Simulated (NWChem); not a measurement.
```tsv
	SMILES	formula	geometry optimised at
A	FC(F)(F)Br	CBrF3	PBE0/def2-SVP
B	C[SiH2]C	C2H8Si	PBE0/def2-SVP
C	B	BH3	PBE0/def2-SVP
D	ICI	CH2I2	PBE0/def2-SVP
```

Question: Rank by dipole moment, lowest first, as NWChem gives it at B3LYP/def2-TZVPD; def2 core potentials past Kr.

Answer: C (0.00 D), A (0.40 D), B (0.76 D), D (1.12 D)
